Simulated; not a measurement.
# Sc2SiS: what a guessed cell relaxes into, part 2 of 3

Where does this trial cell of Sc2SiS go when cell and atoms are let free?

DFT PBE, scalar-relativistic, plane waves, PAW. Earlier steps stand in the parts before.

**3. A loose first relaxation**

The input, input.yaml:

```yaml
crystal:
  lattice:
    - [4.36111918, 0.0, 0.0]
    - [-2.18055959, 3.77683999, 0.0]
    - [0.0, 0.0, 5.43384937]
  atoms:
    - { symbol: Sc, position: [0.33333333, 0.66666667, 0.0] }
    - { symbol: Sc, position: [0.66666667, 0.33333333, 0.0] }
    - { symbol: Si, position: [0.0, 0.0, 0.5] }
    - { symbol: S, position: [0.0, 0.0, 0.0] }
basis:
  ecutwfc: 420
kpoints:
  mp_grid: { grid: [6, 6, 4] }
hamiltonian:
  xc: pbe
scf:
  occupations: { method: gaussian, width: 0.1 }
  lower_state_search: "off"
output:
  forces: true
  stress: true
  eigenvalues: true
relax:
  adjacent_minimum: "off"
  f_tol: 0.04
  max_steps: 70
  cell: { stress_tol: 0.4 }
```

Launch:

```
$ dft run input.yaml --threads 1 --pin off --max-ram 2560MiB --backend cpu --events-out ev --progress --plain --runs-dir out
```

What it wrote:

```text
Warning: RAYON_NUM_THREADS=1 ignored (pool sized by the plan → 1); use --threads N
Engine: dft, x86_64-unknown-linux-gnu
Pseudopotentials: kind: paw
Pseudopotential: Sc, paw, valence charge 11, recommended cutoff 420 eV (normal), Sc.paw
Pseudopotential: Si, paw, valence charge 4, recommended cutoff 420 eV (normal), Si.paw
Pseudopotential: S, paw, valence charge 6, recommended cutoff 420 eV (normal), S.paw
Functional definition: PBE
  parameter kappa = 0.804
  parameter beta = 0.06672455060314922
  exchange = pbe_x(kappa = kappa, mu = beta*pi^2/3)
  correlation = pbe_c(beta = beta)
Crystal: 4 atoms, lattice volume = 89.502 Å³
Basis set: ecut = 420 eV, 1765 PW (Γ), exchange–correlation on 60×60×80 points (8 copies of the dense FFT grid, shifted against one another)
Bands: 20, of which v1, the nominal top of the filled ones, is band 16 counted from 1 (15 counted from 0)
Symmetry: 24 space group operations
Space group: P6/mmm (ITA 191), of the structure as read, at distance tolerance 4.5e-5 Å
k-points: 21 of 144
Non-local potential: Sc, projectors of the file, l = 0: 3, l = 1: 2, l = 2: 3, l = 3: 1
Non-local potential: Si, projectors of the file, l = 0: 2, l = 1: 2, l = 2: 2
Non-local potential: S, projectors of the file, l = 0: 2, l = 1: 2, l = 2: 2
PAW form: soft (Blöchl's): semilocal exchange-correlation on the pseudo side does not see the compensation charge
PAW one-centre angular grid: Sc, 590 points (default); XC on 64 Gauss nodes
PAW one-centre angular grid: Si, 110 points (default); XC on 64 Gauss nodes
PAW one-centre angular grid: S, 110 points (default); XC on 64 Gauss nodes
Initial density: superposition of atomic densities (neutral atoms: chi_scale 0, normalization atom), corrected by the library's trained network
Initial wavefunctions: pseudopotential atomic-orbital guess
Functional: x = pbe(κ = 0.804, μ = 0.2195149727645171), c = pbe(β = 0.06672455060314922)
SCF iter   1: F=—  HF=-5807.464627 eV  |F-HF|=—  |Δ(HF+E_count)|=         —  Δρ=1.09e-2  dr2=2.75e-1  ethr=1.77e-3  ⟨swp⟩=5.2  Hψ=4322  notcnv=0
automatic band count: the SCF goes on with 24 bands, as 20 were too few: the levels above may hold too much charge
preconditioner: auto → Resta (q_TF=auto, 2.298 Å⁻¹)  ε∞=6.3  [insulator: Δε(μ)=0.118 eV  Ē_g=6.849 eV  σ=0.100 eV  W_gap=0.59  n_scr=20 (ndim 8)  ℏωp=15.7 eV  f_vac=0.000  D(μ)=2.60/eV (n_scr^D=20)  ε∞_Penn≈6.3]
SCF iter   2: F=—  HF=-5807.435731 eV  |F-HF|=—  |Δ(HF+E_count)|=   2.89e-2  Δρ=5.95e-3  dr2=8.31e-2  ethr=8.59e-4  ⟨swp⟩=1.0  Hψ=672  notcnv=0
SCF iter   3: F=—  HF=-5807.426363 eV  |F-HF|=—  |Δ(HF+E_count)|=   9.37e-3  Δρ=7.17e-4  dr2=4.26e-4  ethr=2.60e-4  ⟨swp⟩=2.0  Hψ=525  notcnv=0
SCF iter   4: F=—  HF=-5807.426666 eV  |F-HF|=—  |Δ(HF+E_count)|=   3.03e-4  Δρ=1.54e-4  dr2=2.27e-5  ethr=1.33e-6  ⟨swp⟩=2.0  Hψ=611  notcnv=0  defer=1
SCF iter   5: F=—  HF=-5807.426715 eV  |F-HF|=—  |Δ(HF+E_count)|=   4.92e-5  Δρ=3.73e-5  dr2=1.81e-6  ethr=7.10e-8  ⟨swp⟩=2.2  Hψ=680  notcnv=0  defer=33
SCF iter   6: F=-5807.426716 eV  HF=-5807.426716 eV  |F-HF|=1.02e-8  |Δ(HF+E_count)|=   1.01e-6  Δρ=8.38e-6  dr2=9.53e-8  ethr=3.13e-10  ⟨swp⟩=7.6  Hψ=2342  notcnv=0
SCF 1 converged in 6 iterations: F = -5807.426716 eV  dr2 = 9.53e-8
relax step   1: F+E_penalty+E_count = -5807.42671608 eV  Δ(F+E_penalty+E_count) = +0.000e0 eV  max|allowed force component| = 9.252e-18 eV/Å  Δτ_max = 0.0000 Å  P = +4.467 GPa  Ω = 89.502 Å³  (6 SCF iters, dr2 threshold 1.00e-7 eV, accepted)
Crystal: 4 atoms, lattice volume = 90.327 Å³
Basis set: ecut = 420 eV, 1811 PW (Γ), exchange–correlation on 60×60×80 points (8 copies of the dense FFT grid, shifted against one another)
Bands: 24, of which v1, the nominal top of the filled ones, is band 16 counted from 1 (15 counted from 0)
Initial density: handed on by an earlier stage of this run
Initial wavefunctions: those handed on with the density
iter 1 solved again at ethr=6.06e-4 eV; its pass at ethr=3.10e-3 eV (dr2=1.94e-1 eV) is discarded
SCF iter   1: F=—  HF=-5807.959182 eV  |F-HF|=—  |Δ(HF+E_count)|=         —  Δρ=7.81e-3  dr2=1.96e-1  ethr=6.06e-4  ⟨swp⟩=1.0  Hψ=2999  notcnv=0
preconditioner: auto → Kerker (q_TF=auto, 2.295 Å⁻¹)  [metal: Δε(μ)=0.059 eV  Ē_g=6.831 eV  σ=0.100 eV  W_gap=0.30  n_scr=20 (ndim 8)  ℏωp=15.6 eV  f_vac=0.000  D(μ)=3.01/eV (n_scr^D=22)]
SCF iter   2: F=—  HF=-5807.940330 eV  |F-HF|=—  |Δ(HF+E_count)|=   1.89e-2  Δρ=4.51e-3  dr2=7.06e-2  ethr=6.06e-4  ⟨swp⟩=1.0  Hψ=504  notcnv=0
SCF iter   3: F=—  HF=-5807.929330 eV  |F-HF|=—  |Δ(HF+E_count)|=   1.10e-2  Δρ=5.26e-4  dr2=2.84e-4  ethr=2.21e-4  ⟨swp⟩=1.4  Hψ=561  notcnv=0  defer=1
SCF iter   4: F=—  HF=-5807.929484 eV  |F-HF|=—  |Δ(HF+E_count)|=   1.54e-4  Δρ=1.22e-4  dr2=2.27e-5  ethr=8.86e-7  ⟨swp⟩=2.0  Hψ=691  notcnv=0  defer=1
SCF iter   5: F=—  HF=-5807.929484 eV  |F-HF|=—  |Δ(HF+E_count)|=   2.69e-7  Δρ=3.94e-5  dr2=3.04e-6  ethr=7.08e-8  ⟨swp⟩=2.2  Hψ=613  notcnv=0  defer=1
SCF iter   6: F=-5807.929484 eV  HF=-5807.929484 eV  |F-HF|=9.03e-8  |Δ(HF+E_count)|=   2.94e-7  Δρ=1.27e-5  dr2=3.56e-7  ethr=1.25e-9  ⟨swp⟩=4.2  Hψ=1986  notcnv=0
the search or the solves at the SCF's close seem to have found levels that the self-consistency loop had missed (the run counts 1). By its estimate they hold under 1e-12 electrons; where the run keeps them, the occupations were computed again with them
SCF 2 converged in 6 iterations: F = -5807.929484 eV  dr2 = 3.56e-7
relax step   2: F+E_penalty+E_count = -5807.92948381 eV  Δ(F+E_penalty+E_count) = -5.028e-1 eV  max|allowed force component| = 3.701e-17 eV/Å  Δτ_max = 0.0000 Å  P = +1.224 GPa  Ω = 90.327 Å³  energy of the carried Pulay correction = -9.994e-5 eV  (6 SCF iters, dr2 threshold 4.00e-7 eV, accepted)
Crystal: 4 atoms, lattice volume = 88.502 Å³
Basis set: ecut = 420 eV, 1715 PW (Γ), exchange–correlation on 60×60×80 points (8 copies of the dense FFT grid, shifted against one another)
iter 1 solved again at ethr=5.00e-5 eV; its pass at ethr=3.10e-3 eV (dr2=1.60e-2 eV) is discarded
SCF iter   1: F=—  HF=-5808.111167 eV  |F-HF|=—  |Δ(HF+E_count)|=         —  Δρ=3.70e-3  dr2=1.68e-2  ethr=5.00e-5  ⟨swp⟩=1.5  Hψ=2986  notcnv=0
preconditioner: auto → Kerker (q_TF=auto, 2.303 Å⁻¹)  [metal: Δε(μ)=0.011 eV  Ē_g=6.806 eV  σ=0.100 eV  W_gap=0.06  n_scr=20 (ndim 8)  ℏωp=15.8 eV  f_vac=0.000  D(μ)=5.07/eV (n_scr^D=58)]
SCF iter   2: F=—  HF=-5808.109301 eV  |F-HF|=—  |Δ(HF+E_count)|=   1.87e-3  Δρ=2.16e-3  dr2=6.18e-3  ethr=5.00e-5  ⟨swp⟩=1.0  Hψ=504  notcnv=0
SCF iter   3: F=—  HF=-5808.108485 eV  |F-HF|=—  |Δ(HF+E_count)|=   8.16e-4  Δρ=2.66e-4  dr2=6.48e-5  ethr=1.93e-5  ⟨swp⟩=2.2  Hψ=612  notcnv=0
SCF iter   4: F=—  HF=-5808.108586 eV  |F-HF|=—  |Δ(HF+E_count)|=   1.01e-4  Δρ=6.69e-5  dr2=6.30e-6  ethr=2.03e-7  ⟨swp⟩=2.0  Hψ=601  notcnv=0
SCF iter   5: F=—  HF=-5808.108588 eV  |F-HF|=—  |Δ(HF+E_count)|=   2.61e-6  Δρ=1.79e-5  dr2=7.95e-7  ethr=1.97e-8  ⟨swp⟩=2.0  Hψ=612  notcnv=0
SCF iter   6: F=-5808.108589 eV  HF=-5808.108589 eV  |F-HF|=1.19e-8  |Δ(HF+E_count)|=   4.04e-8  Δρ=5.06e-6  dr2=5.03e-8  ethr=1.25e-9  ⟨swp⟩=5.1  Hψ=1934  notcnv=0
the search or the solves at the SCF's close seem to have found levels that the self-consistency loop had missed (the run counts 1). By its estimate they hold under 1e-12 electrons; where the run keeps them, the occupations were computed again with them
SCF 3 converged in 6 iterations: F = -5808.108589 eV  dr2 = 5.03e-8
relax step   3: F+E_penalty+E_count = -5808.10858852 eV  Δ(F+E_penalty+E_count) = -1.791e-1 eV  max|allowed force component| = 1.272e-17 eV/Å  Δτ_max = 0.0000 Å  P = +1.145 GPa  Ω = 88.502 Å³  energy of the carried Pulay correction = +1.769e-4 eV  (6 SCF iters, dr2 threshold 4.00e-7 eV, accepted)
Crystal: 4 atoms, lattice volume = 88.767 Å³
Basis set: ecut = 420 eV, 1725 PW (Γ), exchange–correlation on 60×60×80 points (8 copies of the dense FFT grid, shifted against one another)
iter 1 solved again at ethr=5.14e-5 eV; its pass at ethr=3.10e-3 eV (dr2=1.64e-2 eV) is discarded
SCF iter   1: F=—  HF=-5808.151996 eV  |F-HF|=—  |Δ(HF+E_count)|=         —  Δρ=3.25e-3  dr2=1.72e-2  ethr=5.14e-5  ⟨swp⟩=1.3  Hψ=2808  notcnv=0
preconditioner: auto → Kerker (q_TF=auto, 2.302 Å⁻¹)  [metal: Δε(μ)=0.024 eV  Ē_g=6.806 eV  σ=0.100 eV  W_gap=0.13  n_scr=20 (ndim 8)  ℏωp=15.8 eV  f_vac=0.000  D(μ)=5.61/eV (n_scr^D=58)]
SCF iter   2: F=—  HF=-5808.149850 eV  |F-HF|=—  |Δ(HF+E_count)|=   2.15e-3  Δρ=1.89e-3  dr2=6.00e-3  ethr=5.14e-5  ⟨swp⟩=1.0  Hψ=504  notcnv=0
SCF iter   3: F=—  HF=-5808.148717 eV  |F-HF|=—  |Δ(HF+E_count)|=   1.13e-3  Δρ=2.36e-4  dr2=6.18e-5  ethr=1.87e-5  ⟨swp⟩=2.0  Hψ=572  notcnv=0
SCF iter   4: F=—  HF=-5808.148829 eV  |F-HF|=—  |Δ(HF+E_count)|=   1.12e-4  Δρ=6.45e-5  dr2=5.67e-6  ethr=1.93e-7  ⟨swp⟩=2.1  Hψ=633  notcnv=0
SCF iter   5: F=—  HF=-5808.148830 eV  |F-HF|=—  |Δ(HF+E_count)|=   5.55e-7  Δρ=1.69e-5  dr2=4.69e-7  ethr=1.77e-8  ⟨swp⟩=2.2  Hψ=638  notcnv=0
SCF iter   6: F=-5808.148830 eV  HF=-5808.148830 eV  |F-HF|=9.91e-9  |Δ(HF+E_count)|=   1.98e-8  Δρ=5.28e-6  dr2=4.26e-8  ethr=1.25e-9  ⟨swp⟩=5.2  Hψ=1900  notcnv=0
SCF 4 converged in 6 iterations: F = -5808.148830 eV  dr2 = 4.26e-8
relax step   4: F+E_penalty+E_count = -5808.14882967 eV  Δ(F+E_penalty+E_count) = -4.024e-2 eV  max|allowed force component| = 1.388e-17 eV/Å  Δτ_max = 0.0000 Å  P = +0.617 GPa  Ω = 88.767 Å³  energy of the carried Pulay correction = +1.472e-4 eV  (6 SCF iters, dr2 threshold 4.00e-7 eV, accepted)
Crystal: 4 atoms, lattice volume = 90.232 Å³
Basis set: ecut = 420 eV, 1773 PW (Γ), exchange–correlation on 60×60×80 points (8 copies of the dense FFT grid, shifted against one another)
iter 1 solved again at ethr=7.34e-5 eV; its pass at ethr=3.10e-3 eV (dr2=2.35e-2 eV) is discarded
SCF iter   1: F=—  HF=-5808.157158 eV  |F-HF|=—  |Δ(HF+E_count)|=         —  Δρ=2.83e-3  dr2=2.11e-2  ethr=7.34e-5  ⟨swp⟩=1.0  Hψ=2822  notcnv=0
preconditioner: auto → Kerker (q_TF=auto, 2.295 Å⁻¹)  [metal: Δε(μ)=0.032 eV  Ē_g=6.711 eV  σ=0.100 eV  W_gap=0.17  n_scr=20 (ndim 8)  ℏωp=15.6 eV  f_vac=0.000  D(μ)=5.16/eV (n_scr^D=58)]
SCF iter   2: F=—  HF=-5808.154711 eV  |F-HF|=—  |Δ(HF+E_count)|=   2.45e-3  Δρ=1.59e-3  dr2=6.93e-3  ethr=6.61e-5  ⟨swp⟩=1.0  Hψ=504  notcnv=0
SCF iter   3: F=—  HF=-5808.153435 eV  |F-HF|=—  |Δ(HF+E_count)|=   1.28e-3  Δρ=3.22e-4  dr2=1.71e-4  ethr=2.17e-5  ⟨swp⟩=1.6  Hψ=525  notcnv=0
SCF iter   4: F=—  HF=-5808.153524 eV  |F-HF|=—  |Δ(HF+E_count)|=   8.97e-5  Δρ=9.96e-5  dr2=1.87e-5  ethr=5.35e-7  ⟨swp⟩=2.0  Hψ=633  notcnv=0
SCF iter   5: F=—  HF=-5808.153521 eV  |F-HF|=—  |Δ(HF+E_count)|=   3.46e-6  Δρ=3.31e-5  dr2=2.54e-6  ethr=5.86e-8  ⟨swp⟩=2.2  Hψ=673  notcnv=0
SCF iter   6: F=-5808.153521 eV  HF=-5808.153521 eV  |F-HF|=1.46e-8  |Δ(HF+E_count)|=   2.38e-7  Δρ=8.57e-6  dr2=9.52e-8  ethr=1.25e-9  ⟨swp⟩=5.5  Hψ=2004  notcnv=0
SCF 5 converged in 6 iterations: F = -5808.153521 eV  dr2 = 9.52e-8
relax step   5: F+E_penalty+E_count = -5808.15352073 eV  Δ(F+E_penalty+E_count) = -4.691e-3 eV  max|allowed force component| = 4.626e-18 eV/Å  Δτ_max = 0.0000 Å  P = -0.581 GPa  Ω = 90.232 Å³  energy of the carried Pulay correction = -5.759e-5 eV  (6 SCF iters, dr2 threshold 4.00e-7 eV, accepted)
Crystal: 4 atoms, lattice volume = 89.301 Å³
Basis set: ecut = 420 eV, 1749 PW (Γ), exchange–correlation on 60×60×80 points (8 copies of the dense FFT grid, shifted against one another)
iter 1 solved again at ethr=1.75e-5 eV; its pass at ethr=3.10e-3 eV (dr2=5.61e-3 eV) is discarded
SCF iter   1: F=—  HF=-5808.156284 eV  |F-HF|=—  |Δ(HF+E_count)|=         —  Δρ=1.40e-3  dr2=5.47e-3  ethr=1.75e-5  ⟨swp⟩=1.0  Hψ=2395  notcnv=0
preconditioner: auto → Kerker (q_TF=auto, 2.299 Å⁻¹)  [metal: Δε(μ)=0.033 eV  Ē_g=6.681 eV  σ=0.100 eV  W_gap=0.18  n_scr=20 (ndim 8)  ℏωp=15.7 eV  f_vac=0.000  D(μ)=5.58/eV (n_scr^D=58)]
SCF iter   2: F=—  HF=-5808.155754 eV  |F-HF|=—  |Δ(HF+E_count)|=   5.30e-4  Δρ=6.33e-4  dr2=1.24e-3  ethr=1.71e-5  ⟨swp⟩=1.0  Hψ=504  notcnv=0
SCF iter   3: F=—  HF=-5808.155587 eV  |F-HF|=—  |Δ(HF+E_count)|=   1.67e-4  Δρ=1.15e-4  dr2=2.25e-5  ethr=3.87e-6  ⟨swp⟩=1.5  Hψ=517  notcnv=0
SCF iter   4: F=—  HF=-5808.155686 eV  |F-HF|=—  |Δ(HF+E_count)|=   9.93e-5  Δρ=3.93e-5  dr2=2.59e-6  ethr=7.02e-8  ⟨swp⟩=2.2  Hψ=602  notcnv=0
iter 5 did not close the SCF: its close was put off for the readings that it lacked (scf_convergence_deferred on its scf_iter line)
SCF iter   5: F=-5808.155686 eV  HF=-5808.155686 eV  |F-HF|=6.74e-8  |Δ(HF+E_count)|=   9.79e-8  Δρ=8.36e-6  dr2=1.77e-7  ethr=8.09e-9  ⟨swp⟩=1.9  Hψ=558  notcnv=0
SCF iter   6: F=-5808.155686 eV  HF=-5808.155686 eV  |F-HF|=3.71e-9  |Δ(HF+E_count)|=   1.84e-8  Δρ=2.91e-6  dr2=1.23e-8  ethr=5.54e-10  ⟨swp⟩=2.7  Hψ=1586  notcnv=0
SCF 6 converged in 6 iterations: F = -5808.155686 eV  dr2 = 1.23e-8
relax step   6: F+E_penalty+E_count = -5808.15568575 eV  Δ(F+E_penalty+E_count) = -2.165e-3 eV  max|allowed force component| = 2.602e-17 eV/Å  Δτ_max = 0.0000 Å  P = -0.104 GPa  Ω = 89.301 Å³  energy of the carried Pulay correction = +7.522e-5 eV  (6 SCF iters, dr2 threshold 4.00e-7 eV, accepted)
Basis set: ecut = 420 eV, 1749 PW (Γ), exchange–correlation on 64×64×64 points (8 copies of the dense FFT grid, shifted against one another)
Initial wavefunctions: pseudopotential atomic-orbital guess (no wavefunctions were taken with the density)
iter 1 solved again at ethr=4.80e-8 eV; its pass at ethr=3.10e-3 eV (dr2=1.54e-5 eV) is discarded
SCF iter   1: F=—  HF=-5808.156543 eV  |F-HF|=—  |Δ(HF+E_count)|=         —  Δρ=1.34e-4  dr2=1.79e-6  ethr=4.80e-8  ⟨swp⟩=3.2  Hψ=3525  notcnv=0
preconditioner: auto → Kerker (q_TF=auto, 2.299 Å⁻¹)  [metal: Δε(μ)=0.027 eV  Ē_g=6.694 eV  σ=0.100 eV  W_gap=0.15  n_scr=20 (ndim 8)  ℏωp=15.7 eV  f_vac=0.000  D(μ)=5.40/eV (n_scr^D=58)]
SCF iter   2: F=—  HF=-5808.156511 eV  |F-HF|=—  |Δ(HF+E_count)|=   3.24e-5  Δρ=6.93e-5  dr2=4.69e-7  ethr=5.59e-9  ⟨swp⟩=2.0  Hψ=654  notcnv=0
SCF iter   3: F=—  HF=-5808.156514 eV  |F-HF|=—  |Δ(HF+E_count)|=   3.23e-6  Δρ=5.21e-6  dr2=9.55e-9  ethr=1.47e-9  ⟨swp⟩=2.6  Hψ=822  notcnv=0
iter 4 did not close the SCF: its close was put off for the readings that it lacked (scf_convergence_deferred on its scf_iter line)
SCF iter   4: F=-5808.156514 eV  HF=-5808.156514 eV  |F-HF|=1.64e-11  |Δ(HF+E_count)|=   1.52e-8  Δρ=8.03e-7  dr2=6.78e-10  ethr=2.98e-11  ⟨swp⟩=2.2  Hψ=659  notcnv=0
iter 5 did not close the SCF: its close was put off for the readings that it lacked (scf_convergence_deferred on its scf_iter line)
SCF iter   5: F=-5808.156514 eV  HF=-5808.156514 eV  |F-HF|=4.55e-12  |Δ(HF+E_count)|=  1.12e-10  Δρ=2.12e-7  dr2=7.13e-11  ethr=2.12e-12  ⟨swp⟩=1.5  Hψ=516  notcnv=0
SCF iter   6: F=-5808.156514 eV  HF=-5808.156514 eV  |F-HF|=9.09e-13  |Δ(HF+E_count)|=  1.64e-11  Δρ=4.70e-8  dr2=4.81e-12  ethr=1.00e-12  ⟨swp⟩=2.0  Hψ=1200  notcnv=0
SCF 7 converged in 6 iterations: F = -5808.156514 eV  dr2 = 4.81e-12
relax step   7: F+E_penalty+E_count = -5808.15651402 eV  Δ(F+E_penalty+E_count) = -8.283e-4 eV  max|allowed force component| = 1.446e-17 eV/Å  Δτ_max = 0.0000 Å  P = -0.099 GPa  Ω = 89.301 Å³  stress off target by 2.21e-1 GPa  SCF on the basis re-selected at this cell (its energy is not comparable with the rows above)  (6 SCF iters)
basis re-selected at this cell: Δ(F+E_penalty+E_count) = -8.283e-4 eV, ΔP = +0.004 GPa vs the last step (what re-selecting the basis moved, of the pressure what is left beyond the Pulay correction that the steps carried, after the strain that the cell walked since its last selection, with what the two solves' SCF thresholds leave and, on support functions, any second-order correction that the steps lacked; it is no measure of the basis error at this ecutwfc). The dense FFT grid was sized anew with the basis: this SCF ran on 32×32×32 points, the steps before it on 30×30×40, so part of this shift can come from that change (see relax.cell in the input reference). This SCF's stress stands 2.21e-1 GPa from its target on what of the cell is left free (relax.cell.stress_tol is 4.00e-1 GPa) and its largest allowed force component is 1.45e-17 eV/Å (relax.f_tol is 4.00e-2 eV/Å): within both
SCF converged after 6 iterations
Free energy (F): -5808.156514 eV
Harris-Foulkes:  -5808.156514 eV  (|F-HF|=9.09e-13)
Internal energy: -5808.129503 eV  (E = F + TS)
E sigma→0 (E₀):  -5808.143009 eV
Entropy (-TS):   -0.027011 eV (-6.753 meV/atom)
Fermi energy:    8.541189 eV
--- Per-component energies (eV) ---
  E_band       = -349.818082
  E_kinetic    = 675.309877
  E_local      = -2362.540117  (includes V_loc(G=0)·N_el)
  E_nonlocal   = 226.118555
  E_hartree    = 874.238128
  E_xc         = -361.846572
  E_vxc        = -393.780039  (∫ρ·V_xc dr)
  E_paw        = -3026.052655  (= ΣΔE_a)
  E_vpaw       = -243.402607  (= ΣTr[D̂ρ^β])
  E_aug_tail   = 0.000031  (compensation charges beyond the density's cutoff)
  E_ewald      = -1833.356751
  E_smearing   = -0.027011  (= −TS)
  E_closure    = 0.000000  (closes the sum)
  Σ components = -5808.156514   (vs F -5808.156514, Δ=0.00e0)
--- Forces (eV/Å), atoms counted from 1 ---
  atom   1  Sc    -0.00000000    -0.00000000     0.00000000
  atom   2  Sc    -0.00000000     0.00000000    -0.00000000
  atom   3  Si    -0.00000000    -0.00000000     0.00000000
  atom   4  S      0.00000000    -0.00000000     0.00000000
  max |Σ_I F_I| component: 1.85e-17 eV/Å
--- Stress (GPa, compression-positive) ---
       -0.038163       0.000000      -0.000000
        0.000000      -0.038163      -0.000000
       -0.000000      -0.000000      -0.221120
  P = ⅓ Tr σ = -0.0991 GPa (-0.991 kbar)
--- Band table (eV; the first three rows and the last of 21) ---
  k-point 0: bands = ["-41.3473", "-41.0915", "-20.2820", "-20.2820", "-20.0774", "-19.8716", "-19.5674", "-19.5674", "-6.6780", "1.7856", "2.3744", "2.7603", "2.7603", "7.9067", "8.9974", "8.9974", "9.2944", "9.2944", "9.5528", "10.1677", "10.1677", "10.2892", "10.2892", "10.6693"]
  k-point 1: bands = ["-41.3473", "-41.0915", "-20.2818", "-20.2818", "-20.0795", "-19.8726", "-19.5673", "-19.5673", "-6.5685", "0.0066", "2.8546", "2.8546", "4.9181", "8.2178", "8.6316", "8.6316", "8.7396", "8.7396", "9.4007", "9.4007", "9.8622", "10.9650", "11.3922", "11.6436"]
  k-point 2: bands = ["-41.3472", "-41.0914", "-20.2816", "-20.2816", "-20.0817", "-19.8737", "-19.5672", "-19.5672", "-6.4483", "-0.7798", "2.9583", "2.9583", "7.5677", "7.9565", "7.9565", "8.4524", "8.5619", "8.5619", "8.7342", "9.4444", "9.4444", "11.3304", "11.4878", "11.8959"]
  k-point 20: bands = ["-41.2205", "-41.2205", "-20.4147", "-19.9774", "-19.9774", "-19.9296", "-19.9296", "-19.4422", "-6.1965", "-0.5908", "2.9925", "2.9925", "6.0942", "6.0942", "8.1859", "8.2033", "8.2033", "8.4748", "8.9565", "10.3947", "10.3947", "10.5839", "11.0257", "11.0257"]
--- Relaxed structure (6 steps of the walk, 6 accepted, 1 SCFs on fresh bases) ---
  F+E_penalty+E_count = -5808.15651402 eV   max|allowed force component| = 1.446e-17 eV/Å   (the final SCF, on the basis selected at the relaxed cell)
  cell:  # Å, volume = 89.3005 Å³
    - [4.679934283020055, 0.0, 0.0]
    - [-2.3399671415100274, 4.0529419771370785, 0.0]
    - [0.0, 0.0, 4.708079709395566]
  atoms:
    - { symbol: Sc, position: [0.3333333333333333, 0.6666666666666666, 0.0] }
    - { symbol: Sc, position: [0.6666666666666666, 0.3333333333333333, 0.0] }
    - { symbol: Si, position: [3.944334413408264e-36, -5.099315690471146e-35, 0.5000000000000001] }
    - { symbol: S, position: [1.0729262477223327e-34, 8.498859484118611e-36, 0.0] }
```

Run time: 41 s. Hardware: 1 thread of AMD EPYC (Zen 3), shared host; peak memory 0.41 GiB.

Relaxation path:

```
step  E - E(step 1) (eV/cell)  largest force component (eV/Å)  pressure (GPa)  volume (Å³)
   1                   0.0000                          0.0000            4.47        89.50
   2                  -0.5028                          0.0000            1.22        90.33
   3                  -0.6819                          0.0000            1.14        88.50
   4                  -0.7221                          0.0000            0.62        88.77
   5                  -0.7268                          0.0000           -0.58        90.23
   6                  -0.7290                          0.0000           -0.10        89.30
   7                  -0.7298                          0.0000           -0.10        89.30
```

Step 1 is the start. Step 7 repeats the geometry before it on a plane-wave basis chosen anew for that cell, so its energy need not be comparable with the rows above.

|  | before | after | change |
| --- | --- | --- | --- |
| a (Å) | 4.361 | 4.680 | +7.3 % |
| b (Å) | 4.361 | 4.680 | +7.3 % |
| c (Å) | 5.434 | 4.708 | -13.4 % |
| volume (Å³/atom) | 22.38 | 22.33 | -0.2 % |
| shortest distance (Å) | 2.518 | 2.354 | -6.5 % |
| space group (0.01 Å) | P6/mmm | P6/mmm | same |

Forces and stress were held to the start's 24 operations: a distortion of lower symmetry was not tested.

(Part 2 of 3 ends here.)
